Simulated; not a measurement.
# Sr2I: a trial structure relaxed

Where does Sr2I go from the start given, AlB2 type (P6/mmm, No. 191)?

Method: DFT PBE, scalar-relativistic, plane waves, PAW.

## Step 1: The starting structure

Symmetry: P6/mmm, No. 191, hexagonal system. The conventional cell has a = 4.762 Å, b = 4.762 Å, c = 5.141 Å, α = 90.00°, β = 90.00°, γ = 120.00°. Around Sr (site symmetry -6m2) lie 3 Sr at 2.75 Å and 6 I at 3.76 Å. I (site symmetry 6/mmm) is surrounded by 12 Sr at 3.76 Å.

Structure file:

```cif
data_structure
_symmetry_space_group_name_H-M 'P 1'
_symmetry_Int_Tables_number 1
_cell_length_a 4.7618
_cell_length_b 4.7618
_cell_length_c 5.1415
_cell_angle_alpha 90.000
_cell_angle_beta 90.000
_cell_angle_gamma 120.000
_cell_volume 100.96
loop_
_atom_site_label
_atom_site_type_symbol
_atom_site_fract_x
_atom_site_fract_y
_atom_site_fract_z
_atom_site_occupancy
Sr1 Sr 0.33333 0.66667 0.50000 1
Sr2 Sr 0.66667 0.33333 0.50000 1
I1 I 0.00000 0.00000 0.00000 1
```

This is candidate A: AlB2 type (P6/mmm, No. 191).

## Step 2: Probe: one point at the start (candidate A)

Contents of input.yaml:

```yaml
crystal:
  lattice:
    - [4.7617749144, 0.0, 0.0]
    - [-2.3808874572, 4.123818043, 0.0]
    - [0.0, 0.0, 5.1414513196]
  atoms:
    - { symbol: Sr, position: [0.3333333333, 0.6666666667, 0.5] }
    - { symbol: Sr, position: [0.6666666667, 0.3333333333, 0.5] }
    - { symbol: I, position: [0.0, 0.0, 0.0] }
basis:
  ecutwfc: 420
kpoints:
  mp_grid: { grid: [6, 6, 4] }
hamiltonian:
  xc: pbe
scf:
  occupations: { method: gaussian, width: 0.1 }
  lower_state_search: "off"
output:
  forces: true
  stress: true
  eigenvalues: true
```

Run with:

```
dft run input.yaml --threads 1 --pin off --max-ram 2560MiB --backend cpu --events-out ev --progress --plain --runs-dir out
```

Output (excerpt; [...] marks lines left out):

```text
[...]
SCF converged after 7 iterations
Free energy (F): -14598.574410 eV
[...]
E sigma→0 (E₀):  -14598.558274 eV
Entropy (-TS):   -0.032272 eV (-10.757 meV/atom)
Fermi energy:    10.159631 eV
[...]
--- Forces (eV/Å), atoms counted from 1 ---
  atom   1  Sr     0.00000000    -0.00000000    -0.00000000
  atom   2  Sr    -0.00000000     0.00000000     0.00000000
  atom   3  I      0.00000000    -0.00000000     0.00000000
[...]
--- Stress (GPa, compression-positive) ---
       11.970724       0.000000      -0.000000
       -0.000000      11.970724      -0.000000
       -0.000000      -0.000000       1.050018
  P = ⅓ Tr σ = 8.3305 GPa (83.305 kbar)
--- Band table (eV; the first three rows and the last of 21) ---
  k-point 0: bands = ["-36.9928", "-36.9928", "-36.9922", "-36.9860", "-36.9860", "-27.2035", "-26.2670", "-10.1049", "-10.1049", "-9.1937", "-8.3332", "-7.8443", "-7.8443", "-4.6412", "5.4559", "5.8363", "5.8363", "8.2066", "9.2247", "10.9544", "10.9544", "12.3394", "12.3394"]
[...]
```

Wall time 3.3 s (1 thread of Arm Neoverse V1, shared host); peak memory 0.34 GiB.

From the probe: pressure 8.3 GPa, largest force 0.00 eV/Å, gap on this mesh none (metal). With stress or forces this large, a rough relaxation on a coarse mesh goes ahead of the careful one.

## Step 3: Rough relaxation on the coarse mesh (candidate A)

input.yaml, as its differences from that of step 2:

```diff
@@ -22 +22,6 @@
   eigenvalues: true
+relax:
+  adjacent_minimum: "off"
+  f_tol: 0.04
+  max_steps: 70
+  cell: { stress_tol: 0.4 }
```

Run with:

```
dft run input.yaml --threads 1 --pin off --max-ram 2560MiB --backend cpu --events-out ev --progress --plain --runs-dir out
```

Output:

```text
Warning: RAYON_NUM_THREADS=1 ignored (pool sized by the plan → 1); use --threads N
Engine: dft, aarch64-unknown-linux-gnu
Pseudopotentials: kind: paw
Pseudopotential: Sr, paw, valence charge 10, recommended cutoff 420 eV (normal), Sr.paw
Pseudopotential: I, paw, valence charge 17, recommended cutoff 420 eV (normal), I.paw
Functional definition: PBE
  parameter kappa = 0.804
  parameter beta = 0.06672455060314922
  exchange = pbe_x(kappa = kappa, mu = beta*pi^2/3)
  correlation = pbe_c(beta = beta)
Crystal: 3 atoms, lattice volume = 100.961 Å³
Basis set: ecut = 420 eV, 1955 PW (Γ), exchange–correlation on 64×64×72 points (8 copies of the dense FFT grid, shifted against one another)
Bands: 23, of which v1, the nominal top of the filled ones, is band 19 counted from 1 (18 counted from 0)
Symmetry: 24 space group operations
Space group: P6/mmm (ITA 191), of the structure as read, at distance tolerance 4.7e-5 Å
k-points: 21 of 144
Non-local potential: Sr, projectors of the file, l = 0: 3, l = 1: 2, l = 2: 2
Non-local potential: I, projectors of the file, l = 0: 2, l = 1: 2, l = 2: 2, l = 3: 2
PAW form: soft (Blöchl's): semilocal exchange-correlation on the pseudo side does not see the compensation charge
PAW one-centre angular grid: Sr, 110 points (default); XC on 64 Gauss nodes
PAW one-centre angular grid: I, 590 points (default); XC on 64 Gauss nodes
Initial density: superposition of atomic densities (neutral atoms: chi_scale 0, normalization atom), corrected by the library's trained network
Initial wavefunctions: pseudopotential atomic-orbital guess
Functional: x = pbe(κ = 0.804, μ = 0.2195149727645171), c = pbe(β = 0.06672455060314922)
SCF iter   1: F=—  HF=-14598.578670 eV  |F-HF|=—  |Δ(HF+E_count)|=         —  Δρ=3.27e-3  dr2=1.61e-2  ethr=1.77e-3  ⟨swp⟩=9.8  Hψ=3035  notcnv=0
preconditioner: auto → Kerker (q_TF=auto, 2.308 Å⁻¹)  [metal: Δε(μ)=0.043 eV  Ē_g=4.420 eV  σ=0.100 eV  W_gap=0.24  n_scr=20 (ndim 8)  ℏωp=11.1 eV  f_vac=0.000  D(μ)=6.09/eV (n_scr^D=70)]
SCF iter   2: F=—  HF=-14598.576333 eV  |F-HF|=—  |Δ(HF+E_count)|=   2.34e-3  Δρ=2.15e-3  dr2=9.31e-3  ethr=4.35e-5  ⟨swp⟩=2.0  Hψ=893  notcnv=0
SCF iter   3: F=—  HF=-14598.574530 eV  |F-HF|=—  |Δ(HF+E_count)|=   1.80e-3  Δρ=5.99e-4  dr2=4.10e-4  ethr=2.52e-5  ⟨swp⟩=2.9  Hψ=768  notcnv=0  defer=1
SCF iter   4: F=—  HF=-14598.574452 eV  |F-HF|=—  |Δ(HF+E_count)|=   7.77e-5  Δρ=2.56e-4  dr2=1.40e-4  ethr=1.11e-6  ⟨swp⟩=2.6  Hψ=883  notcnv=0  defer=1
SCF iter   5: F=—  HF=-14598.574442 eV  |F-HF|=—  |Δ(HF+E_count)|=   1.04e-5  Δρ=7.93e-5  dr2=1.81e-5  ethr=3.80e-7  ⟨swp⟩=2.1  Hψ=697  notcnv=0  defer=1
SCF iter   6: F=—  HF=-14598.574410 eV  |F-HF|=—  |Δ(HF+E_count)|=   3.23e-5  Δρ=2.42e-5  dr2=6.93e-7  ethr=4.90e-8  ⟨swp⟩=2.0  Hψ=597  notcnv=0  defer=1
SCF iter   7: F=-14598.574410 eV  HF=-14598.574410 eV  |F-HF|=3.15e-8  |Δ(HF+E_count)|=   6.03e-7  Δρ=6.83e-6  dr2=6.75e-8  ethr=2.70e-10  ⟨swp⟩=8.4  Hψ=2863  notcnv=0
SCF 1 converged in 7 iterations: F = -14598.574410 eV  dr2 = 6.75e-8
relax step   1: F+E_penalty+E_count = -14598.57441015 eV  Δ(F+E_penalty+E_count) = +0.000e0 eV  max|allowed force component| = 2.498e-16 eV/Å  Δτ_max = 0.0000 Å  P = +8.330 GPa  Ω = 100.961 Å³  (7 SCF iters, dr2 threshold 1.00e-7 eV, accepted)
Crystal: 3 atoms, lattice volume = 110.691 Å³
Basis set: ecut = 420 eV, 2159 PW (Γ), exchange–correlation on 64×64×72 points (8 copies of the dense FFT grid, shifted against one another)
Initial density: handed on by an earlier stage of this run
Initial wavefunctions: those handed on with the density
iter 1 solved again at ethr=1.68e-3 eV; its pass at ethr=3.10e-3 eV (dr2=6.21e-1 eV) is discarded
SCF iter   1: F=—  HF=-14599.424317 eV  |F-HF|=—  |Δ(HF+E_count)|=         —  Δρ=1.13e-2  dr2=6.22e-1  ethr=1.68e-3  ⟨swp⟩=1.0  Hψ=3261  notcnv=0
preconditioner: auto → Kerker (q_TF=auto, 2.273 Å⁻¹)  [metal: Δε(μ)=0.052 eV  Ē_g=4.688 eV  σ=0.100 eV  W_gap=0.27  n_scr=20 (ndim 8)  ℏωp=10.6 eV  f_vac=0.000  D(μ)=4.83/eV (n_scr^D=40)]
SCF iter   2: F=—  HF=-14599.318553 eV  |F-HF|=—  |Δ(HF+E_count)|=   1.06e-1  Δρ=6.82e-3  dr2=2.51e-1  ethr=1.68e-3  ⟨swp⟩=2.5  Hψ=556  notcnv=0
SCF iter   3: F=—  HF=-14599.251536 eV  |F-HF|=—  |Δ(HF+E_count)|=   6.70e-2  Δρ=1.65e-3  dr2=4.05e-3  ethr=6.79e-4  ⟨swp⟩=3.0  Hψ=828  notcnv=0  defer=2
SCF iter   4: F=—  HF=-14599.251701 eV  |F-HF|=—  |Δ(HF+E_count)|=   1.65e-4  Δρ=7.50e-4  dr2=9.51e-4  ethr=1.09e-5  ⟨swp⟩=2.4  Hψ=876  notcnv=0  defer=2
SCF iter   5: F=—  HF=-14599.251755 eV  |F-HF|=—  |Δ(HF+E_count)|=   5.39e-5  Δρ=2.10e-4  dr2=7.18e-5  ethr=2.57e-6  ⟨swp⟩=2.4  Hψ=876  notcnv=0  defer=2
SCF iter   6: F=—  HF=-14599.251760 eV  |F-HF|=—  |Δ(HF+E_count)|=   5.03e-6  Δρ=5.98e-5  dr2=6.10e-6  ethr=1.94e-7  ⟨swp⟩=2.3  Hψ=741  notcnv=0  defer=2
SCF iter   7: F=—  HF=-14599.251764 eV  |F-HF|=—  |Δ(HF+E_count)|=   4.11e-6  Δρ=1.65e-5  dr2=4.29e-7  ethr=1.65e-8  ⟨swp⟩=2.1  Hψ=681  notcnv=0  defer=2
SCF iter   8: F=-14599.251765 eV  HF=-14599.251765 eV  |F-HF|=2.14e-8  |Δ(HF+E_count)|=   3.75e-7  Δρ=4.77e-6  dr2=4.69e-8  ethr=8.11e-10  ⟨swp⟩=8.5  Hψ=2549  notcnv=0
SCF 2 converged in 8 iterations: F = -14599.251765 eV  dr2 = 4.69e-8
relax step   2: F+E_penalty+E_count = -14599.25176476 eV  Δ(F+E_penalty+E_count) = -6.774e-1 eV  max|allowed force component| = 6.014e-17 eV/Å  Δτ_max = 0.0000 Å  P = +6.134 GPa  Ω = 110.691 Å³  energy of the carried Pulay correction = -5.419e-4 eV  (8 SCF iters, dr2 threshold 3.00e-7 eV, accepted)
Crystal: 3 atoms, lattice volume = 119.801 Å³
Basis set: ecut = 420 eV, 2363 PW (Γ), exchange–correlation on 64×64×72 points (8 copies of the dense FFT grid, shifted against one another)
iter 1 solved again at ethr=1.07e-3 eV; its pass at ethr=3.10e-3 eV (dr2=3.96e-1 eV) is discarded
SCF iter   1: F=—  HF=-14599.950033 eV  |F-HF|=—  |Δ(HF+E_count)|=         —  Δρ=8.83e-3  dr2=4.00e-1  ethr=1.07e-3  ⟨swp⟩=1.0  Hψ=3214  notcnv=0
preconditioner: auto → Kerker (q_TF=auto, 2.243 Å⁻¹)  [metal: Δε(μ)=0.014 eV  Ē_g=4.478 eV  σ=0.100 eV  W_gap=0.08  n_scr=20 (ndim 8)  ℏωp=10.2 eV  f_vac=0.000  D(μ)=4.98/eV (n_scr^D=40)]
SCF iter   2: F=—  HF=-14599.880413 eV  |F-HF|=—  |Δ(HF+E_count)|=   6.96e-2  Δρ=5.26e-3  dr2=1.56e-1  ethr=1.07e-3  ⟨swp⟩=2.5  Hψ=552  notcnv=0
SCF iter   3: F=—  HF=-14599.836238 eV  |F-HF|=—  |Δ(HF+E_count)|=   4.42e-2  Δρ=1.29e-3  dr2=4.55e-3  ethr=4.22e-4  ⟨swp⟩=3.0  Hψ=784  notcnv=0
SCF iter   4: F=—  HF=-14599.836023 eV  |F-HF|=—  |Δ(HF+E_count)|=   2.15e-4  Δρ=5.94e-4  dr2=6.69e-4  ethr=1.23e-5  ⟨swp⟩=2.8  Hψ=963  notcnv=0
SCF iter   5: F=—  HF=-14599.836002 eV  |F-HF|=—  |Δ(HF+E_count)|=   2.08e-5  Δρ=1.45e-4  dr2=3.18e-5  ethr=1.81e-6  ⟨swp⟩=2.0  Hψ=871  notcnv=0
SCF iter   6: F=—  HF=-14599.836010 eV  |F-HF|=—  |Δ(HF+E_count)|=   7.98e-6  Δρ=4.65e-5  dr2=4.36e-6  ethr=8.59e-8  ⟨swp⟩=2.0  Hψ=629  notcnv=0
SCF iter   7: F=-14599.836012 eV  HF=-14599.836012 eV  |F-HF|=6.97e-8  |Δ(HF+E_count)|=   2.51e-6  Δρ=1.10e-5  dr2=2.51e-7  ethr=8.11e-10  ⟨swp⟩=7.2  Hψ=2981  notcnv=0
SCF 3 converged in 7 iterations: F = -14599.836012 eV  dr2 = 2.51e-7
relax step   3: F+E_penalty+E_count = -14599.83601235 eV  Δ(F+E_penalty+E_count) = -5.842e-1 eV  max|allowed force component| = 1.172e-16 eV/Å  Δτ_max = 0.0000 Å  P = +4.712 GPa  Ω = 119.801 Å³  energy of the carried Pulay correction = -1.003e-3 eV  (7 SCF iters, dr2 threshold 3.00e-7 eV, accepted)
[... from here on, the SCF cycles and remarks between the steps are left out ...]
relax step   4: F+E_penalty+E_count = -14600.32781659 eV  Δ(F+E_penalty+E_count) = -4.918e-1 eV  max|allowed force component| = 2.806e-16 eV/Å  Δτ_max = 0.0000 Å  P = +3.475 GPa  Ω = 128.127 Å³  energy of the carried Pulay correction = -1.389e-3 eV  (7 SCF iters, dr2 threshold 3.00e-7 eV, accepted)
relax step   5: F+E_penalty+E_count = -14600.80316621 eV  Δ(F+E_penalty+E_count) = -4.753e-1 eV  max|allowed force component| = 1.850e-17 eV/Å  Δτ_max = 0.0000 Å  P = +2.485 GPa  Ω = 135.512 Å³  energy of the carried Pulay correction = -1.706e-3 eV  (8 SCF iters, dr2 threshold 3.00e-7 eV, accepted)
relax step   6: F+E_penalty+E_count = -14601.18900236 eV  Δ(F+E_penalty+E_count) = -3.858e-1 eV  max|allowed force component| = 3.824e-16 eV/Å  Δτ_max = 0.0000 Å  P = +1.094 GPa  Ω = 140.030 Å³  energy of the carried Pulay correction = -1.881e-3 eV  (8 SCF iters, dr2 threshold 3.00e-7 eV, accepted)
relax step   7: F+E_penalty+E_count = -14601.39376142 eV  Δ(F+E_penalty+E_count) = -2.048e-1 eV  max|allowed force component| = 8.635e-17 eV/Å  Δτ_max = 0.0000 Å  P = -0.242 GPa  Ω = 139.469 Å³  energy of the carried Pulay correction = -1.843e-3 eV  (7 SCF iters, dr2 threshold 3.00e-7 eV, accepted)
relax step   8: F+E_penalty+E_count = -14601.48491932 eV  Δ(F+E_penalty+E_count) = -9.116e-2 eV  max|allowed force component| = 2.282e-16 eV/Å  Δτ_max = 0.0000 Å  P = -0.801 GPa  Ω = 133.842 Å³  energy of the carried Pulay correction = -1.592e-3 eV  (7 SCF iters, dr2 threshold 3.00e-7 eV, accepted)
relax step   9: F+E_penalty+E_count = -14601.50873673 eV  Δ(F+E_penalty+E_count) = -2.382e-2 eV  max|allowed force component| = 5.860e-17 eV/Å  Δτ_max = 0.0000 Å  P = -0.469 GPa  Ω = 125.440 Å³  energy of the carried Pulay correction = -1.202e-3 eV  (8 SCF iters, dr2 threshold 3.00e-7 eV, accepted)
relax step  10: F+E_penalty+E_count = -14601.51749912 eV  Δ(F+E_penalty+E_count) = -8.762e-3 eV  max|allowed force component| = 1.079e-17 eV/Å  Δτ_max = 0.0000 Å  P = +0.367 GPa  Ω = 123.473 Å³  energy of the carried Pulay correction = -1.114e-3 eV  (6 SCF iters, dr2 threshold 3.00e-7 eV, accepted)
relax step  11: F+E_penalty+E_count = -14601.52109081 eV  Δ(F+E_penalty+E_count) = -3.592e-3 eV  max|allowed force component| = 3.701e-17 eV/Å  Δτ_max = 0.0000 Å  P = +0.092 GPa  Ω = 124.304 Å³  energy of the carried Pulay correction = -1.152e-3 eV  (6 SCF iters, dr2 threshold 3.00e-7 eV, accepted)
relax step  12: F+E_penalty+E_count = -14601.69915790 eV  Δ(F+E_penalty+E_count) = -1.781e-1 eV  max|allowed force component| = 7.401e-17 eV/Å  Δτ_max = 0.0000 Å  P = +2.060 GPa  Ω = 124.304 Å³  stress off target by 3.00e0 GPa  SCF on the basis re-selected at this cell (its energy is not comparable with the rows above)  (7 SCF iters)
relax step  13: F+E_penalty+E_count = -14601.82952019 eV  Δ(F+E_penalty+E_count) = -1.304e-1 eV  max|allowed force component| = 4.009e-17 eV/Å  Δτ_max = 0.0000 Å  P = +1.287 GPa  Ω = 135.727 Å³  energy of the carried Pulay correction = -5.838e-4 eV  (8 SCF iters, dr2 threshold 3.00e-7 eV, accepted)
relax step  14: F+E_penalty+E_count = -14601.91417122 eV  Δ(F+E_penalty+E_count) = -8.465e-2 eV  max|allowed force component| = 5.860e-17 eV/Å  Δτ_max = 0.0000 Å  P = +0.487 GPa  Ω = 149.580 Å³  energy of the carried Pulay correction = -1.420e-3 eV  (8 SCF iters, dr2 threshold 3.00e-7 eV, accepted)
relax step  15: F+E_penalty+E_count = -14601.92668401 eV  Δ(F+E_penalty+E_count) = -1.251e-2 eV  max|allowed force component| = 4.626e-17 eV/Å  Δτ_max = 0.0000 Å  P = -0.116 GPa  Ω = 159.361 Å³  energy of the carried Pulay correction = -2.092e-3 eV  (8 SCF iters, dr2 threshold 3.00e-7 eV, accepted)
Basis set: ecut = 420 eV, 3073 PW (Γ), exchange–correlation on 90×90×60 points (8 copies of the dense FFT grid, shifted against one another)
iter 1 solved again at ethr=1.90e-7 eV; its pass at ethr=3.10e-3 eV (dr2=7.04e-5 eV) is discarded
SCF iter   1: F=—  HF=-14601.903629 eV  |F-HF|=—  |Δ(HF+E_count)|=         —  Δρ=1.13e-3  dr2=5.97e-5  ethr=1.90e-7  ⟨swp⟩=5.3  Hψ=4811  notcnv=0
preconditioner: auto → Kerker (q_TF=auto, 2.139 Å⁻¹)  [metal: Δε(μ)=0.083 eV  Ē_g=3.391 eV  σ=0.100 eV  W_gap=0.41  n_scr=26 (ndim 8)  ℏωp=8.8 eV  f_vac=0.000  D(μ)=2.74/eV (n_scr^D=8)]
SCF iter   2: F=—  HF=-14601.922629 eV  |F-HF|=—  |Δ(HF+E_count)|=   1.90e-2  Δρ=5.73e-4  dr2=1.29e-5  ethr=1.61e-7  ⟨swp⟩=2.0  Hψ=607  notcnv=0
SCF iter   3: F=—  HF=-14601.929029 eV  |F-HF|=—  |Δ(HF+E_count)|=   6.40e-3  Δρ=6.65e-5  dr2=3.95e-7  ethr=3.49e-8  ⟨swp⟩=2.1  Hψ=609  notcnv=0
SCF iter   4: F=—  HF=-14601.929112 eV  |F-HF|=—  |Δ(HF+E_count)|=   8.34e-5  Δρ=5.54e-6  dr2=7.51e-8  ethr=1.07e-9  ⟨swp⟩=2.0  Hψ=882  notcnv=0
SCF iter   5: F=—  HF=-14601.929112 eV  |F-HF|=—  |Δ(HF+E_count)|=   1.34e-7  Δρ=2.58e-6  dr2=2.46e-8  ethr=2.03e-10  ⟨swp⟩=2.0  Hψ=610  notcnv=0
SCF iter   6: F=—  HF=-14601.929113 eV  |F-HF|=—  |Δ(HF+E_count)|=   1.73e-8  Δρ=7.04e-7  dr2=2.27e-9  ethr=6.65e-11  ⟨swp⟩=2.0  Hψ=600  notcnv=0
SCF iter   7: F=-14601.929113 eV  HF=-14601.929113 eV  |F-HF|=1.02e-10  |Δ(HF+E_count)|=  1.82e-12  Δρ=2.20e-7  dr2=2.44e-10  ethr=5.19e-12  ⟨swp⟩=6.0  Hψ=1951  notcnv=0
SCF 16 converged in 7 iterations: F = -14601.929113 eV  dr2 = 2.44e-10
relax step  16: F+E_penalty+E_count = -14601.92911251 eV  Δ(F+E_penalty+E_count) = -2.429e-3 eV  max|allowed force component| = 4.318e-17 eV/Å  Δτ_max = 0.0000 Å  P = -0.092 GPa  Ω = 159.361 Å³  stress off target by 2.01e-1 GPa  SCF on the basis re-selected at this cell (its energy is not comparable with the rows above)  (7 SCF iters)
basis re-selected at this cell: Δ(F+E_penalty+E_count) = -2.429e-3 eV, ΔP = +0.024 GPa vs the last step (what re-selecting the basis moved, of the pressure what is left beyond the Pulay correction that the steps carried, after the strain that the cell walked since its last selection, with what the two solves' SCF thresholds leave and, on support functions, any second-order correction that the steps lacked; it is no measure of the basis error at this ecutwfc). The dense FFT grid was sized anew with the basis: this SCF ran on 45×45×30 points, the steps before it on 45×45×27, so part of this shift can come from that change (see relax.cell in the input reference). This SCF's stress stands 2.01e-1 GPa from its target on what of the cell is left free (relax.cell.stress_tol is 4.00e-1 GPa) and its largest allowed force component is 4.32e-17 eV/Å (relax.f_tol is 4.00e-2 eV/Å): within both
SCF converged after 7 iterations
Free energy (F): -14601.929113 eV
Harris-Foulkes:  -14601.929113 eV  (|F-HF|=1.02e-10)
Internal energy: -14601.915400 eV  (E = F + TS)
E sigma→0 (E₀):  -14601.922256 eV
Entropy (-TS):   -0.013712 eV (-4.571 meV/atom)
Fermi energy:    5.257553 eV
--- Per-component energies (eV) ---
  E_band       = -682.792411
  E_kinetic    = 668.139128
  E_local      = -3875.758892  (includes V_loc(G=0)·N_el)
  E_nonlocal   = 315.976260
  E_hartree    = 1575.920814
  E_xc         = -469.329243
  E_vxc        = -445.486722  (∫ρ·V_xc dr)
  E_paw        = -10205.469083  (= ΣΔE_a)
  E_vpaw       = -497.503572  (= ΣTr[D̂ρ^β])
  E_aug_tail   = 0.000002  (compensation charges beyond the density's cutoff)
  E_ewald      = -2611.394386
  E_smearing   = -0.013712  (= −TS)
  E_closure    = -0.000000  (closes the sum)
  Σ components = -14601.929113   (vs F -14601.929113, Δ=0.00e0)
--- Forces (eV/Å), atoms counted from 1 ---
  atom   1  Sr     0.00000000     0.00000000     0.00000000
  atom   2  Sr    -0.00000000    -0.00000000    -0.00000000
  atom   3  I      0.00000000    -0.00000000     0.00000000
  max |Σ_I F_I| component: 3.70e-17 eV/Å
--- Stress (GPa, compression-positive) ---
       -0.037895      -0.000000      -0.000000
        0.000000      -0.037895      -0.000000
       -0.000000      -0.000000      -0.201139
  P = ⅓ Tr σ = -0.0923 GPa (-0.923 kbar)
--- Band table (eV; the first three rows and the last of 21) ---
  k-point 0: bands = ["-40.0790", "-40.0790", "-40.0372", "-40.0372", "-40.0240", "-31.9055", "-31.8784", "-13.9625", "-13.9625", "-13.7986", "-13.7775", "-13.7775", "-13.7601", "-7.6164", "1.9346", "1.9346", "2.7557", "3.5267", "5.7170", "5.9056", "5.9056", "5.9635", "7.8345"]
  k-point 1: bands = ["-40.0790", "-40.0790", "-40.0373", "-40.0373", "-40.0236", "-31.9022", "-31.8753", "-13.9551", "-13.9551", "-13.8669", "-13.8225", "-13.7719", "-13.7719", "-7.5067", "2.1093", "2.1421", "2.1421", "3.7940", "5.7867", "5.7867", "6.3635", "6.8053", "7.2903"]
  k-point 2: bands = ["-40.0790", "-40.0790", "-40.0374", "-40.0374", "-40.0232", "-31.8989", "-31.8721", "-13.9476", "-13.9476", "-13.9339", "-13.8837", "-13.7662", "-13.7662", "-7.3899", "1.3479", "2.3881", "2.3881", "5.3570", "5.5096", "5.5948", "5.5948", "6.6911", "6.6911"]
  k-point 20: bands = ["-40.0790", "-40.0790", "-40.0374", "-40.0374", "-40.0232", "-31.8855", "-31.8855", "-13.9685", "-13.9086", "-13.9086", "-13.8578", "-13.8578", "-13.7450", "-7.3906", "1.5463", "2.1949", "2.1949", "5.4338", "5.4338", "5.4703", "6.5473", "6.5473", "6.5960"]
--- Relaxed structure (14 steps of the walk, 14 accepted, 2 SCFs on fresh bases) ---
  F+E_penalty+E_count = -14601.92911251 eV   max|allowed force component| = 4.318e-17 eV/Å   (the final SCF, on the basis selected at the relaxed cell)
  cell:  # Å, volume = 159.3615 Å³
    - [6.658544056555323, 4.464220573462058e-33, -1.81140252366957e-17]
    - [-3.3292720282776616, 5.766468305194797, 9.05701261834785e-18]
    - [-1.9558332896950206e-17, -8.860609771282903e-34, 4.150439579718353]
  atoms:
    - { symbol: Sr, position: [0.3333333333333333, 0.6666666666666666, 0.5000000000000001] }
    - { symbol: Sr, position: [0.6666666666666666, 0.3333333333333333, 0.5000000000000001] }
    - { symbol: I, position: [4.761080905347589e-34, -9.599977388741747e-35, -2.967364920549937e-67] }
```

Run time: 66 s. Hardware: 1 thread of Arm Neoverse V1, shared host; peak memory 0.41 GiB.

Step by step:

| step | energy from step 1 (eV/cell) | largest force component (eV/Å) | pressure (GPa) | volume (Å³) |
| --- | --- | --- | --- | --- |
| 1 | 0.0000 | 0.0000 | 8.33 | 100.96 |
| 2 | -0.6774 | 0.0000 | 6.13 | 110.69 |
| 3 | -1.2616 | 0.0000 | 4.71 | 119.80 |
| 4 | -1.7534 | 0.0000 | 3.47 | 128.13 |
| 5 | -2.2288 | 0.0000 | 2.49 | 135.51 |
| 6 | -2.6146 | 0.0000 | 1.09 | 140.03 |
| 7 | -2.8194 | 0.0000 | -0.24 | 139.47 |
| 8 | -2.9105 | 0.0000 | -0.80 | 133.84 |
| 9 | -2.9343 | 0.0000 | -0.47 | 125.44 |
| 10 | -2.9431 | 0.0000 | 0.37 | 123.47 |
| 11 | -2.9467 | 0.0000 | 0.09 | 124.30 |
| 12 | -3.1247 | 0.0000 | 2.06 | 124.30 |
| 13 | -3.2551 | 0.0000 | 1.29 | 135.73 |
| 14 | -3.3398 | 0.0000 | 0.49 | 149.58 |
| 15 | -3.3523 | 0.0000 | -0.12 | 159.36 |
| 16 | -3.3547 | 0.0000 | -0.09 | 159.36 |

Step 1 is the start. Steps 12, 16 each repeat the geometry before them on a plane-wave basis chosen anew, so the energy can jump there without any move.

|  | before | after | change |
| --- | --- | --- | --- |
| a (Å) | 4.762 | 6.659 | +39.8 % |
| b (Å) | 4.762 | 6.659 | +39.8 % |
| c (Å) | 5.141 | 4.150 | -19.3 % |
| volume (Å³/atom) | 33.65 | 53.12 | +57.8 % |
| shortest distance (Å) | 2.749 | 3.844 | +39.8 % |
| space group (0.01 Å) | P6/mmm | P6/mmm | same |

The run keeps the 24 symmetry operations of the start, so it could not have lowered the symmetry.

(Part 1 of 2 ends here.)
